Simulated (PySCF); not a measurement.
**UCCSD(T)/ccECP-cc-pVDZ (core potential) run of InH2 (SMILES [InH2])**

Aim: the vertical ionisation energy of InH2 at UCCSD(T)/ccECP-cc-pVDZ (core potential), from 2 runs. 

Program for the calculation: PySCF 2.14.0.

4 further runs of the same task are left out: 4 set aside as unsound or not needed.

## Step 1: The molecule

InH2: 3 atoms, total charge 0, spin state doublet. As SMILES, `[InH2]`. The coordinates come from a PBE0-D4/def2-TZVP relaxation.

Bond lengths: In1–H2 1.758 Å, In1–H3 1.758 Å. Angles: H2–In1–H3 120.6°.

## Step 2: A single-point energy at UCCSD(T)/ccECP-cc-pVDZ (core potential)

run.py reads:

```python
# [InH2]
from pyscf import gto, cc

mol = gto.M(
    atom=[
    ('In', (0.384600, -0.425400, 0.149800)),
    ('H', (0.691300, 1.265400, 0.521600)),
    ('H', (-1.086900, -0.904800, -0.684700)),
],
    verbose=4,
    basis='ccecp-cc-pvdz',
    ecp='ccecp',
    max_memory=1860,
    spin=1,
)

mf = mol.UHF()
mf.conv_tol = 1e-10
mf.kernel()
if not mf.converged:
    mf = mf.newton().run(mf.mo_coeff, mf.mo_occ)

mycc = cc.CCSD(mf)
mycc.kernel()
e_t = mycc.ccsd_t()
e_final = mycc.e_tot + e_t
print(f'total energy: {e_final:.8f} hartree')
```

Command:

```sh
$ OMP_NUM_THREADS=1 python run.py
```

Log:

```text
PySCF version 2.14.0

[INPUT] num. atoms = 3
[INPUT] num. electrons = 5
[INPUT] charge = 0
[INPUT] spin (= nelec alpha-beta = 2S) = 1
[INPUT] symmetry False subgroup None
[INPUT] Mole.unit = angstrom
[INPUT] Symbol           X                Y                Z      unit          X                Y                Z       unit  Magmom
[INPUT]  1 In     0.384600000000  -0.425400000000   0.149800000000 AA    0.726788667508  -0.803889493390   0.283080973460 Bohr   0.0
[INPUT]  2 H      0.691300000000   1.265400000000   0.521600000000 AA    1.306367669912   2.391259438025   0.985681146573 Bohr   0.0
[INPUT]  3 H     -1.086900000000  -0.904800000000  -0.684700000000 AA   -2.053943324790  -1.709824197506  -1.293895477490 Bohr   0.0

nuclear repulsion = 1.9791193527044
number of shells = 11
number of NR pGTOs = 73
number of NR cGTOs = 23
basis = ccecp-cc-pvdz
ecp = ccecp

******** <class 'pyscf.scf.uhf.UHF'> ********
method = UHF
initial guess = minao
damping factor = 0
level_shift factor = 0
DIIS = <class 'pyscf.scf.diis.CDIIS'>
diis_start_cycle = 1
diis_space = 8
diis_damp = 0
SCF conv_tol = 1e-10
SCF conv_tol_grad = None
SCF max_cycles = 50
direct_scf = True
direct_scf_tol = 1e-13
number electrons alpha = 3  beta = 2
Set gradient conv threshold to 1e-05
init E= -2.59332045009485
[... the frontier-level lines of each cycle are left out ...]

cycle= 1 E= -2.93889514830261  delta_E= -0.346  |g|= 0.0903  |ddm|= 1.57
cycle= 2 E= -2.95242033467104  delta_E= -0.0135  |g|= 0.031  |ddm|= 0.475
cycle= 3 E= -2.95462746730938  delta_E= -0.00221  |g|= 0.00637  |ddm|= 0.228
cycle= 4 E= -2.95474778970746  delta_E= -0.00012  |g|= 0.00219  |ddm|= 0.0466
cycle= 5 E= -2.9547632507983  delta_E= -1.55e-05  |g|= 0.000979  |ddm|= 0.015
cycle= 6 E= -2.95476682618956  delta_E= -3.58e-06  |g|= 0.000332  |ddm|= 0.00825
cycle= 7 E= -2.95476725535136  delta_E= -4.29e-07  |g|= 8.53e-05  |ddm|= 0.00331
cycle= 8 E= -2.95476727736907  delta_E= -2.2e-08  |g|= 7.66e-06  |ddm|= 0.000733
cycle= 9 E= -2.95476727751057  delta_E= -1.41e-10  |g|= 1.13e-06  |ddm|= 7.17e-05
cycle= 10 E= -2.95476727751404  delta_E= -3.48e-12  |g|= 1.69e-07  |ddm|= 1.02e-05
Extra cycle  E= -2.95476727751409  delta_E= -5.33e-14  |g|= 5.99e-08  |ddm|= 1.26e-06
converged SCF energy = -2.95476727751409  <S^2> = 0.75588706  2S+1 = 2.0058784

******** <class 'pyscf.cc.uccsd.UCCSD'> ********
CC2 = 0
CCSD nocc = (np.int64(3), np.int64(2)), nmo = (23, 23)
max_cycle = 50
direct = 0
conv_tol = 1e-07
conv_tol_normt = 1e-06
diis_space = 6
diis_start_cycle = 0
diis_start_energy_diff = 1e+09
Init t2, MP2 energy = -0.0527018936594106
Init E_corr(UCCSD) = -0.0527018936594163
cycle = 1  E_corr(UCCSD) = -0.0646754127337642  dE = -0.0119735191  norm(t1,t2) = 0.0491136
cycle = 2  E_corr(UCCSD) = -0.0682073117557673  dE = -0.00353189902  norm(t1,t2) = 0.0203745
cycle = 3  E_corr(UCCSD) = -0.0704551077334919  dE = -0.00224779598  norm(t1,t2) = 0.010135
cycle = 4  E_corr(UCCSD) = -0.0703699739006145  dE = 8.51338329e-05  norm(t1,t2) = 0.00241234
cycle = 5  E_corr(UCCSD) = -0.070375450638075  dE = -5.47673746e-06  norm(t1,t2) = 0.000666602
cycle = 6  E_corr(UCCSD) = -0.0703811376384415  dE = -5.68700037e-06  norm(t1,t2) = 0.000248622
cycle = 7  E_corr(UCCSD) = -0.0703803347997431  dE = 8.02838698e-07  norm(t1,t2) = 8.56922e-05
cycle = 8  E_corr(UCCSD) = -0.0703810070921441  dE = -6.72292401e-07  norm(t1,t2) = 2.22466e-05
cycle = 9  E_corr(UCCSD) = -0.0703811828224449  dE = -1.75730301e-07  norm(t1,t2) = 9.68933e-06
cycle = 10  E_corr(UCCSD) = -0.0703810256613632  dE = 1.57161082e-07  norm(t1,t2) = 3.02997e-06
cycle = 11  E_corr(UCCSD) = -0.0703809680847398  dE = 5.75766234e-08  norm(t1,t2) = 8.56696e-07
UCCSD converged
E(UCCSD) = -3.025148245598835  E_corr = -0.07038096808473984
UCCSD(T) correction = -0.00107700207324124
total energy: -3.02622525 hartree
```

Run time: 1.2 s. Hardware: 1 thread of Arm Neoverse V1, shared host; peak memory 0.13 GiB.

## Step 3: The singlet cation, same level

input.py reads:

```python
from pyscf import gto, cc

mol = gto.Mole()
mol.atom = '''
In     0.384600    -0.425400     0.149800
H      0.691300     1.265400     0.521600
H     -1.086900    -0.904800    -0.684700
'''
mol.basis = 'ccecp-cc-pvdz'
mol.spin = 0
mol.charge = 1
mol.max_memory = 1860
mol.verbose = 4
mol.ecp = {'In': 'ccecp', 'H': 'ccecp'}
mol.build()

mf = mol.RHF()
mf.conv_tol = 1e-10
mf.kernel()
if not mf.converged:
    mf = mf.newton().run(mf.mo_coeff, mf.mo_occ)

mycc = cc.CCSD(mf)
mycc.kernel()
e_t = mycc.ccsd_t()
e_final = mycc.e_tot + e_t
print(f'total energy: {e_final:.8f} hartree')
```

Command:

```sh
$ OMP_NUM_THREADS=1 python input.py
```

Log:

```text
PySCF version 2.14.0

[INPUT] num. atoms = 3
[INPUT] num. electrons = 4
[INPUT] charge = 1
[INPUT] spin (= nelec alpha-beta = 2S) = 0
[INPUT] symmetry False subgroup None
[INPUT] Mole.unit = angstrom
[INPUT] Symbol           X                Y                Z      unit          X                Y                Z       unit  Magmom
[INPUT]  1 In     0.384600000000  -0.425400000000   0.149800000000 AA    0.726788667508  -0.803889493390   0.283080973460 Bohr   0.0
[INPUT]  2 H      0.691300000000   1.265400000000   0.521600000000 AA    1.306367669912   2.391259438025   0.985681146573 Bohr   0.0
[INPUT]  3 H     -1.086900000000  -0.904800000000  -0.684700000000 AA   -2.053943324790  -1.709824197506  -1.293895477490 Bohr   0.0

nuclear repulsion = 1.9791193527044
number of shells = 11
number of NR pGTOs = 73
number of NR cGTOs = 23
basis = ccecp-cc-pvdz
ecp = {'In': 'ccecp', 'H': 'ccecp'}

******** <class 'pyscf.scf.hf.RHF'> ********
method = RHF
initial guess = minao
damping factor = 0
level_shift factor = 0
DIIS = <class 'pyscf.scf.diis.CDIIS'>
diis_start_cycle = 1
diis_space = 8
diis_damp = 0
SCF conv_tol = 1e-10
SCF conv_tol_grad = None
SCF max_cycles = 50
direct_scf = True
direct_scf_tol = 1e-13
Set gradient conv threshold to 1e-05
Initial guess from minao.
init E= -2.59332045009485
  HOMO = -0.319781208585769  LUMO = -0.101681133706487  gap/eV = 5.93481
cycle= 1 E= -2.67004345479982  delta_E= -0.0767  |g|= 0.154  |ddm|= 2.25
  HOMO = -0.641852230188047  LUMO = -0.273766431772891  gap/eV = 10.01612
cycle= 2 E= -2.6865406749411  delta_E= -0.0165  |g|= 0.0345  |ddm|= 0.931
  HOMO = -0.636231819774565  LUMO = -0.255730897610865  gap/eV = 10.35396
cycle= 3 E= -2.68757642950037  delta_E= -0.00104  |g|= 0.00395  |ddm|= 0.297
  HOMO = -0.635500229300898  LUMO = -0.256327910840185  gap/eV = 10.31780
cycle= 4 E= -2.68759394990404  delta_E= -1.75e-05  |g|= 0.000532  |ddm|= 0.0248
  HOMO = -0.635688830042983  LUMO = -0.256322377968772  gap/eV = 10.32309
cycle= 5 E= -2.68759428314324  delta_E= -3.33e-07  |g|= 5.19e-05  |ddm|= 0.00243
  HOMO = -0.635664316828051  LUMO = -0.256333192930989  gap/eV = 10.32213
cycle= 6 E= -2.68759428578284  delta_E= -2.64e-09  |g|= 2.45e-06  |ddm|= 0.000293
  HOMO = -0.635666353211658  LUMO = -0.256332299647607  gap/eV = 10.32221
cycle= 7 E= -2.68759428578664  delta_E= -3.79e-12  |g|= 3.51e-07  |ddm|= 8.39e-06
  HOMO = -0.635666237860679  LUMO = -0.256332283812765  gap/eV = 10.32220
Extra cycle  E= -2.68759428578669  delta_E= -5.68e-14  |g|= 7.49e-08  |ddm|= 1.84e-06
converged SCF energy = -2.68759428578669

******** <class 'pyscf.cc.ccsd.CCSD'> ********
CC2 = 0
CCSD nocc = 2, nmo = 23
max_cycle = 50
direct = 0
conv_tol = 1e-07
conv_tol_normt = 1e-05
diis_space = 6
diis_start_cycle = 0
diis_start_energy_diff = 1e+09
Init t2, MP2 energy = -2.73821684703278  E_corr(MP2) -0.0506225612460911
Init E_corr(CCSD) = -0.0506225612460938
cycle = 1  E_corr(CCSD) = -0.0622407166615  dE = -0.0116181554  norm(t1,t2) = 0.0416362
cycle = 2  E_corr(CCSD) = -0.0661132799904831  dE = -0.00387256333  norm(t1,t2) = 0.0200276
cycle = 3  E_corr(CCSD) = -0.0691580725525574  dE = -0.00304479256  norm(t1,t2) = 0.0109979
cycle = 4  E_corr(CCSD) = -0.0691713796974945  dE = -1.33071449e-05  norm(t1,t2) = 0.00274242
cycle = 5  E_corr(CCSD) = -0.0691133710591143  dE = 5.80086384e-05  norm(t1,t2) = 0.000776661
cycle = 6  E_corr(CCSD) = -0.0691331144219166  dE = -1.97433628e-05  norm(t1,t2) = 0.000248001
cycle = 7  E_corr(CCSD) = -0.0691325884525115  dE = 5.25969405e-07  norm(t1,t2) = 5.0061e-05
cycle = 8  E_corr(CCSD) = -0.0691336078667122  dE = -1.0194142e-06  norm(t1,t2) = 1.07801e-05
cycle = 9  E_corr(CCSD) = -0.0691337692627189  dE = -1.61396007e-07  norm(t1,t2) = 2.51878e-06
cycle = 10  E_corr(CCSD) = -0.0691337472949397  dE = 2.19677792e-08  norm(t1,t2) = 7.05202e-07
CCSD converged
E(CCSD) = -2.756728033081632  E_corr = -0.06913374729493971
CCSD(T) correction = -0.000852621269223161
total energy: -2.75758065 hartree
```

It took 1.1 s on 1 thread of Arm Neoverse V1, shared host; peak memory 0.12 GiB.

## Step 4: Outcome

Level: UCCSD(T)/ccECP-cc-pVDZ (core potential).

| quantity | value |
| --- | --- |
| doublet InH2: total energy | -3.02623 Eh |
| doublet InH2: dipole moment (Hartree–Fock density) | 0.12 D |
| doublet InH2: HOMO energy (Hartree–Fock orbitals) (highest over α and β) | -7.56 eV |
| doublet InH2: LUMO energy (Hartree–Fock orbitals) (lowest over α and β) | 0.39 eV |
| doublet InH2: correlation energy | -71.5 mEh |
| doublet InH2: (T) correction | -1.08 mEh |
| doublet InH2: ⟨S²⟩ of the reference determinant | 0.756 |
| doublet InH2: T1 diagnostic | 0.014 |
| singlet cation: total energy | -2.75758 Eh |
| singlet cation: HOMO energy (Hartree–Fock orbitals) | -17.30 eV |
| singlet cation: LUMO energy (Hartree–Fock orbitals) | -6.98 eV |
| singlet cation: HOMO–LUMO gap (Hartree–Fock orbitals) | 10.32 eV |
| singlet cation: correlation energy | -70.0 mEh |
| singlet cation: (T) correction | -0.85 mEh |
| singlet cation: T1 diagnostic | 0.019 |
| vertical ionisation energy (to the singlet cation) | 7.310 eV |

The vertical ionisation energy comes to 7.31 eV (169 kcal/mol). Mulliken charges (doublet InH2) of the mean-field density run from -0.08 on H3 to +0.17 on In1. The triples (doublet InH2) make up 1.5 % of the correlation energy. Mulliken charges (singlet cation) of the mean-field density run from +0.07 on H2 to +0.87 on In1; they depend strongly on the basis. The triples (singlet cation) make up 1.2 % of the correlation energy.
